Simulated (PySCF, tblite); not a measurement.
# C₅H₁₀F₂SeSi: geometry, infrared bands and NMR shifts

What infrared bands and NMR shifts should C₅H₁₀F₂SeSi (`CC(C)[C@@H]1[Se][C@@H](F)[Si@H]1F`) show?

Programs: tblite 0.8.0 and PySCF 2.14.0, with density-fitted response routines of our own. Each step states its level of theory. These are calculated values for one molecule in the gas phase, unless marked as measured. Atoms count from 0, in the outputs and in this text.

**1. Starting geometry**

19 atoms, charge 0, multiplicity 1; geometry from: force field or distance geometry start.

Bonds of the start (Å): C0–C1 1.50, C1–C2 1.49, C1–C3 1.52, C3–Se4 1.96, Se4–C5 1.94, C5–F6 1.39, C5–Si7 1.85, Si7–F8 1.67, Si7–C3 1.87, C0–H9 1.12, C0–H10 1.11, C0–H11 1.12, C1–H12 1.11, C2–H13 1.13, C2–H14 1.12, C2–H15 1.11, C3–H16 1.10, C5–H17 1.11, Si7–H18 1.49.

**2. Geometry optimisation with GFN2-xTB**

The job: settings as JSON, then the geometry in Å.

```
{"job": {"kind": "relax", "xc": "GFN2-xTB", "basis": "xTB"}, "charge": 0, "multiplicity": 1}
C     -1.628300    -0.502800    -0.979700
C     -0.832700     0.319800    -0.017000
C     -1.754100     0.975500     0.955100
C      0.187700    -0.550900     0.698600
Se     1.235500     0.501000     1.974400
C      2.640300     0.485100     0.638900
F      3.871000     0.119300     1.167800
Si     1.753800    -0.856700    -0.269200
F      2.447200    -2.355000    -0.001900
H     -2.731400    -0.312900    -0.907400
H     -1.372400    -0.274100    -2.038500
H     -1.488600    -1.589600    -0.752700
H     -0.310700     1.115000    -0.591900
H     -2.278700     1.865000     0.487200
H     -1.227800     1.420900     1.831400
H     -2.489700     0.248600     1.357600
H     -0.272700    -1.455700     1.109200
H      2.680000     1.437700     0.079100
H      1.561800    -0.581000    -1.718200
```

On the command line:

```bash
$ OMP_NUM_THREADS=1 python probes_run.py task.json out
```

The driver reads the jobs from task.json and runs them one after another.

Standard output:

```text
step      E/eV     max force
  0    -821.30934    3.330
  1    -821.63298    0.986
  2    -821.70965    0.522
  3    -821.74968    0.567
  4    -821.78650    0.536
  5    -821.80625    0.395
  6    -821.82205    0.315
  7    -821.83495    0.284
  8    -821.84589    0.312
  9    -821.85503    0.257
 10    -821.86305    0.238
 11    -821.86845    0.142
 12    -821.87210    0.130
 13    -821.87520    0.145
 14    -821.87884    0.191
 15    -821.88338    0.188
 16    -821.88747    0.164
 17    -821.89009    0.093
 18    -821.89213    0.126
 19    -821.89523    0.179
 20    -821.90042    0.202
 21    -821.90767    0.210
 22    -821.91513    0.211
 23    -821.92206    0.209
 24    -821.92895    0.224
 25    -821.93502    0.194
 26    -821.94041    0.141
 27    -821.94508    0.151
 28    -821.95034    0.192
 29    -821.95699    0.290
 30    -821.96396    0.271
 31    -821.96981    0.172
 32    -821.97439    0.202
 33    -821.97711    0.282
 34    -821.98377    0.263
 35    -821.99132    0.182
 36    -821.99833    0.192
 37    -822.00287    0.165
 38    -822.00755    0.122
 39    -822.01157    0.110
 40    -822.01431    0.100
 41    -822.01574    0.102
 42    -822.01711    0.099
 43    -822.01865    0.087
 44    -822.02139    0.098
 45    -822.02322    0.120
 46    -822.02560    0.105
 47    -822.02716    0.089
 48    -822.02823    0.072
 49    -822.02887    0.056
 50    -822.02953    0.050
 51    -822.03017    0.048
 52    -822.03067    0.047
 53    -822.03107    0.042
 54    -822.03147    0.047
 55    -822.03194    0.046
 56    -822.03245    0.055
 57    -822.03296    0.071
 58    -822.03351    0.067
 59    -822.03418    0.057
 60    -822.03498    0.064
 61    -822.03579    0.065
 62    -822.03648    0.063
 63    -822.03703    0.050
 64    -822.03750    0.045
 65    -822.03795    0.043
 66    -822.03840    0.048
 67    -822.03882    0.049
 68    -822.03919    0.048
 69    -822.03954    0.046
 70    -822.03993    0.046
 71    -822.04040    0.053
 72    -822.04086    0.046
 73    -822.04124    0.044
 74    -822.04156    0.041
 75    -822.04186    0.042
 76    -822.04216    0.045
 77    -822.04245    0.040
 78    -822.04268    0.028
 79    -822.04287    0.036
 80    -822.04309    0.049
 81    -822.04337    0.060
 82    -822.04375    0.060
 83    -822.04422    0.048
 84    -822.04482    0.054
 85    -822.04543    0.056
 86    -822.04605    0.075
 87    -822.04714    0.090
 88    -822.04842    0.075
 89    -822.04959    0.075
 90    -822.05038    0.077
 91    -822.05091    0.058
 92    -822.05138    0.055
 93    -822.05206    0.055
 94    -822.05353    0.065
 95    -822.05483    0.091
 96    -822.05634    0.090
 97    -822.05795    0.092
 98    -822.05987    0.095
 99    -822.06103    0.177
100    -822.06052    0.149
101    -822.06263    0.104
102    -822.06298    0.101
103    -822.06410    0.058
104    -822.06474    0.050
105    -822.06541    0.044
106    -822.06608    0.049
107    -822.06630    0.034
108    -822.06666    0.027
109    -822.06691    0.038
110    -822.06711    0.035
111    -822.06737    0.028
112    -822.06756    0.028
113    -822.06769    0.031
114    -822.06779    0.029
115    -822.06789    0.025
116    -822.06799    0.020
117    -822.06807    0.017
118    -822.06813    0.017
119    -822.06817    0.018
120    -822.06822    0.018
121    -822.06827    0.021
122    -822.06833    0.021
123    -822.06840    0.027
124    -822.06847    0.030
125    -822.06856    0.030
126    -822.06870    0.033
127    -822.06888    0.033
128    -822.06904    0.021
129    -822.06914    0.022
130    -822.06922    0.022
131    -822.06929    0.026
132    -822.06937    0.023
133    -822.06946    0.023
134    -822.06953    0.020
135    -822.06961    0.022
136    -822.06968    0.023
137    -822.06974    0.016
138    -822.06978    0.011
139    -822.06980    0.010
```

Along the way: (not every step is listed)

| step | energy from step 0 (eV) | largest force (eV/Å) |
| --- | --- | --- |
| 0 | 0.0000 | 3.3305 |
| 1 | -0.3236 | 0.9855 |
| 2 | -0.4003 | 0.5217 |
| 3 | -0.4403 | 0.5666 |
| 4 | -0.4772 | 0.5355 |
| 5 | -0.4969 | 0.3950 |
| 6 | -0.5127 | 0.3147 |
| 7 | -0.5256 | 0.2838 |
| 8 | -0.5366 | 0.3115 |
| 20 | -0.5911 | 0.2023 |
| 32 | -0.6650 | 0.2021 |
| 44 | -0.7120 | 0.0980 |
| 56 | -0.7231 | 0.0553 |
| 68 | -0.7298 | 0.0476 |
| 80 | -0.7337 | 0.0488 |
| 92 | -0.7420 | 0.0554 |
| 104 | -0.7554 | 0.0503 |
| 116 | -0.7586 | 0.0201 |
| 128 | -0.7597 | 0.0212 |
| 134 | -0.7602 | 0.0198 |
| 135 | -0.7603 | 0.0216 |
| 136 | -0.7603 | 0.0233 |
| 137 | -0.7604 | 0.0164 |
| 138 | -0.7604 | 0.0114 |
| 139 | -0.7605 | 0.0103 |

Distances of close pairs at the start and the end, largest changes first:

| bond | before (Å) | after (Å) | change (Å) |
| --- | --- | --- | --- |
| C5–Si7 | 1.847 | 1.925 | +0.078 |
| C3–Se4 | 1.958 | 2.023 | +0.066 |
| Si7–F8 | 1.672 | 1.607 | -0.065 |
| Se4–C5 | 1.938 | 1.989 | +0.051 |
| C2–H13 | 1.134 | 1.087 | -0.047 |
| C3–Si7 | 1.866 | 1.908 | +0.042 |
| Si7–H18 | 1.487 | 1.450 | -0.037 |
| C1–C2 | 1.491 | 1.526 | +0.034 |

The end geometry stands in the next job.

**3. Infrared spectrum with GFN2-xTB**

The job: settings as JSON, then the geometry in Å.

```
{"job": {"kind": "ir", "xc": "GFN2-xTB", "basis": "xTB"}, "charge": 0, "multiplicity": 1}
C     -1.671981    -0.660170    -0.918105
C     -0.996979     0.397023    -0.046696
C     -1.941676     0.879612     1.049838
C      0.271184    -0.179712     0.563734
Se     1.356056     1.157741     1.625518
C      2.899830     0.285374     0.724122
F      3.567559    -0.544750     1.584067
Si     1.763168    -0.609591    -0.545213
F      2.063971    -2.184375    -0.660053
H     -2.569379    -0.251423    -1.376253
H     -1.001058    -0.995917    -1.706511
H     -1.954461    -1.522532    -0.317890
H     -0.725801     1.252390    -0.675630
H     -2.826438     1.342910     0.620714
H     -1.436293     1.614105     1.678991
H     -2.253882     0.047372     1.677309
H      0.010360    -0.989576     1.252394
H      3.622360     1.026564     0.376931
H      1.813659    -0.055795    -1.884399
```

Standard output:

```text
mode    cm-1     km/mol
  1      31.5      1.27
  2      66.2      0.24
  3     103.1      1.25
  4     128.6      3.81
  5     141.0     10.78
  6     204.9      0.52
  7     209.7      1.18
  8     225.0      2.48
  9     249.3      0.24
 10     255.4     10.69
 11     302.0      7.61
 12     341.4     10.57
 13     390.6     42.25
 14     425.0      2.72
 15     548.1     18.54
 16     592.6     23.09
 17     601.7     97.48
 18     626.1     26.43
 19     686.0     56.23
 20     735.6     37.69
 21     840.4    226.31
 22     907.3     13.15
 23     949.2      1.25
 24     980.6      3.12
 25     982.7     57.85
 26     984.9     51.66
 27    1048.7     16.00
 28    1051.5     52.35
 29    1106.1     24.07
 30    1149.2      2.96
 31    1179.6     12.59
 32    1225.6      5.68
 33    1254.4     23.95
 34    1309.2      0.33
 35    1333.5      8.48
 36    1405.3      9.46
 37    1418.7      3.66
 38    1484.8      0.68
 39    1489.8      2.85
 40    1498.8      4.99
 41    1499.3      3.69
 42    2377.7    234.82
 43    2912.1      7.57
 44    2927.3     43.23
 45    2939.2     23.02
 46    2991.1     43.86
 47    3024.5     30.46
 48    3030.5      9.99
 49    3033.8     50.47
 50    3038.3      8.21
 51    3042.5     49.89
```

The strongest bands and the atoms that carry them (share of the mass-weighted mode):

| cm⁻¹ | km/mol | atoms |
| --- | --- | --- |
| 602 | 97.5 | H18 75 % |
| 686 | 56.2 | C5 39 %, Si7 19 %, H18 14 %, H17 12 % |
| 840 | 226.3 | F8 46 %, Si7 42 % |
| 983 | 57.9 | H17 32 %, C5 20 %, F6 11 % |
| 985 | 51.7 | H13 23 %, H17 14 %, C5 10 % |
| 1052 | 52.4 | C5 44 %, H17 34 %, F6 18 % |
| 2378 | 234.8 | H18 97 % |
| 3034 | 50.5 | H11 51 %, H15 29 %, H9 11 % |

**4. Nuclear shieldings: PBE0/pcSseg-1**

Same as in step 3 but for these lines:

```diff
@@ -1,2 +1,2 @@
-{"job": {"kind": "ir", "xc": "GFN2-xTB", "basis": "xTB"}, "charge": 0, "multiplicity": 1}
+{"job": {"kind": "nmr", "xc": "PBE0", "basis": "pcSseg-1"}, "charge": 0, "multiplicity": 1}
 C     -1.671981    -0.660170    -0.918105
```

Level: GIAO PBE0/pcSseg-1 NMR shielding, non-relativistic, gas phase.

Standard output:

```text
coarse grid: 74968 points
cycle   1  E = -3086.0826409050  dE = -9.392e-02  |g| = 9.857e-01  |ddm| = 4.050e+00
cycle   2  E = -3085.9662776780  dE =  1.164e-01  |g| = 1.213e+00  |ddm| = 1.344e+00
cycle   3  E = -3086.1858362751  dE = -2.196e-01  |g| = 2.203e-01  |ddm| = 9.621e-01
cycle   4  E = -3086.1931595276  dE = -7.323e-03  |g| = 4.959e-02  |ddm| = 1.747e-01
cycle   5  E = -3086.1935689564  dE = -4.094e-04  |g| = 1.273e-02  |ddm| = 4.359e-02
cycle   6  E = -3086.1936089096  dE = -3.995e-05  |g| = 3.709e-03  |ddm| = 1.696e-02
cycle   7  E = -3086.1936126204  dE = -3.711e-06  |g| = 1.553e-03  |ddm| = 6.188e-03
final grid: 157968 points
cycle   8  E = -3086.1936355669  dE =  5.147e-07  |g| = 2.247e-03  |ddm| = 4.357e-03
cycle   9  E = -3086.1936339206  dE =  1.646e-06  |g| = 3.437e-03  |ddm| = 5.745e-03
cycle  10  E = -3086.1936367080  dE = -2.787e-06  |g| = 2.455e-04  |ddm| = 3.601e-03
cycle  11  E = -3086.1936367230  dE = -1.500e-08  |g| = 2.237e-05  |ddm| = 2.171e-04
cycle  12  E = -3086.1936367231  dE = -8.140e-11  |g| = 7.801e-06  |ddm| = 2.537e-05
converged SCF energy = -3086.1936367231

GIAO shielding tensors (ppm)
atom      isotropic    diamagn.    paramagn.     s11        s22        s33       span
  0 C      162.702     247.996     -85.294    148.497    152.519    187.091     38.594
  1 C      149.722     244.112     -94.389    137.641    147.038    164.487     26.847
  2 C      160.354     247.797     -87.443    146.106    149.724    185.232     39.126
  3 C      123.625     254.747    -131.122     59.947    148.909    162.020    102.073
  4 Se    1390.829    3000.256   -1609.427    772.241   1360.893   2039.354   1267.113
  5 C       80.245     252.941    -172.696     29.509     82.968    128.258     98.749
  6 F      391.800     470.041     -78.241    342.388    356.824    476.188    133.799
  7 Si     347.161     876.348    -529.187    313.144    356.542    371.798     58.654
  8 F      333.589     466.266    -132.677    259.403    355.114    386.251    126.848
  9 H       30.464      29.837       0.627     25.872     27.608     37.913     12.041
 10 H       30.647      31.018      -0.370     25.753     29.850     36.339     10.587
 11 H       30.938      30.854       0.084     27.663     28.832     36.320      8.657
 12 H       29.875      32.646      -2.771     26.993     29.311     33.320      6.328
 13 H       30.586      29.512       1.074     26.085     27.511     38.161     12.076
 14 H       30.673      30.681      -0.008     24.442     32.232     35.344     10.902
 15 H       31.108      30.508       0.600     28.111     28.684     36.528      8.417
 16 H       27.487      33.212      -5.725     23.449     27.527     31.484      8.035
 17 H       25.000      29.508      -4.508     19.122     26.614     29.264     10.142
 18 H       26.446      28.766      -2.320     23.450     24.473     31.416      7.966
```

Run time: 1.7 min. Hardware: 1 thread of Arm Neoverse N1, shared host; peak memory 1.1 GiB.

The references, computed at this level on geometries of the same kind, shield at (ppm): 1H TMS 31.72, 13C TMS 186.9, 29Si TMS 349.2, 19F CFCl3 170.9, 77Se Me2Se 1758. Their shielding less the atom's gives the shift. The references are single molecules in the gas phase, so shifts against H2O, NH3, PH3, H3PO4 or CFCl3 are not on the usual liquid scales and can be off by tens of ppm. Atoms listed in one row are averaged.

| atoms | environment | σ (ppm) | δ (ppm) |
| --- | --- | --- | --- |
| C5 | sp3 CH bonded to F and Se and Si | 80.2 | 106.7 |
| C3 | sp3 CH bonded to Se and Si | 123.6 | 63.3 |
| C1 | sp3 CH | 149.7 | 37.2 |
| C2 | methyl carbon | 160.4 | 26.6 |
| C0 | methyl carbon | 162.7 | 24.2 |
| H17 | hydrogen on an sp3 CH bonded to F and Se and Si | 25.00 | 6.72 |
| H18 | hydrogen on a silicon bonded to 2 C, F, in a 4-membered ring | 26.45 | 5.27 |
| H16 | hydrogen on an sp3 CH bonded to Se and Si | 27.49 | 4.23 |
| H12 | hydrogen on an sp3 CH | 29.87 | 1.84 |
| H9, H10, H11 | hydrogen on a methyl carbon | 30.68 | 1.03 |
| H13, H14, H15 | hydrogen on a methyl carbon | 30.79 | 0.93 |
| Se4 | selenium bonded to 2 C, in a 4-membered ring | 1391 | 367 |
| F8 | fluorine bonded to Si | 333.6 | -162.6 |
| F6 | fluorine on an sp3 carbon | 391.8 | -220.9 |
| Si7 | silicon bonded to 2 C, F, H, in a 4-membered ring | 347.2 | 2.0 |

Charges from the same density, by scheme (e):

| atoms | Mulliken | IAO | Hirshfeld | ESP fit |
| --- | --- | --- | --- | --- |
| C0 | -0.21 | -0.41 | -0.11 | -0.49 |
| C1 | -0.32 | -0.09 | -0.03 | 0.60 |
| C2 | -0.20 | -0.42 | -0.12 | -0.64 |
| C3 | -0.55 | -0.49 | -0.12 | -0.85 |
| Se4 | -0.07 | 0.10 | 0.04 | -0.08 |
| C5 | -0.12 | -0.22 | -0.05 | 0.13 |
| F6 | -0.30 | -0.30 | -0.12 | -0.20 |
| Si7 | 1.12 | 1.20 | 0.43 | 0.45 |
| F8 | -0.41 | -0.52 | -0.20 | -0.21 |

Mayer bond orders: C0–C1 1.03, C1–C2 1.02, C1–C3 0.95, C3–Se4 1.00, Se4–C5 1.04, C5–F6 0.86, C5–Si7 0.79, Si7–F8 0.97, Si7–C3 0.84.

Ring of atoms C3, Se4, C5, Si7: NICS(0) -6.1, NICS(1) -2.6, NICS(1)zz 3.8 ppm (means of both faces; NICS(1) differs between them: -4.8 and -0.4).

**5. Summary of results**

| quantity | value |
| --- | --- |
| strongest single infrared mode (GFN2-xTB) | 2378 cm⁻¹, 235 km/mol |
| zero-point energy (GFN2-xTB) | 87.6 kcal/mol |
| 13C shifts against TMS (PBE0/pcSseg-1) | 106.7, 63.3, 37.2, 26.6, 24.2 ppm |
| 1H shifts against TMS (PBE0/pcSseg-1, means over atoms taken as alike) | 6.72, 5.27, 4.23, 1.84, 1.03, 0.93 ppm |
| 77Se shifts against Me2Se (PBE0/pcSseg-1) | 367 ppm |
| 19F shifts against CFCl3 (PBE0/pcSseg-1) | -162.6, -220.9 ppm |
| 29Si shifts against TMS (PBE0/pcSseg-1) | 2.0 ppm |

What this shows: The optimisation took 139 steps and gained 0.760 eV; among the close pairs (by a distance rule), C5–Si7 changed most, from 1.847 to 1.925 Å. No mode is imaginary among the 51: a minimum at this level. The strongest single mode, at 2378 cm⁻¹, moves mainly H18. Unscaled tight-binding wavenumbers are off by several per cent, some by more. Its intensities can rank the bands wrongly. H17 (hydrogen on an sp3 CH bonded to F and Se and Si) lies farthest downfield among hydrogen, at 6.72 ppm; its carbon carries F, hence the downfield position. At PBE0/pcSseg-1: Shielding is most anisotropic at Se4 (span 1267 ppm, paramagnetic term -1609 ppm). Spin-orbit coupling is left out, which matters for shieldings and couplings at and beside the heavy atoms.
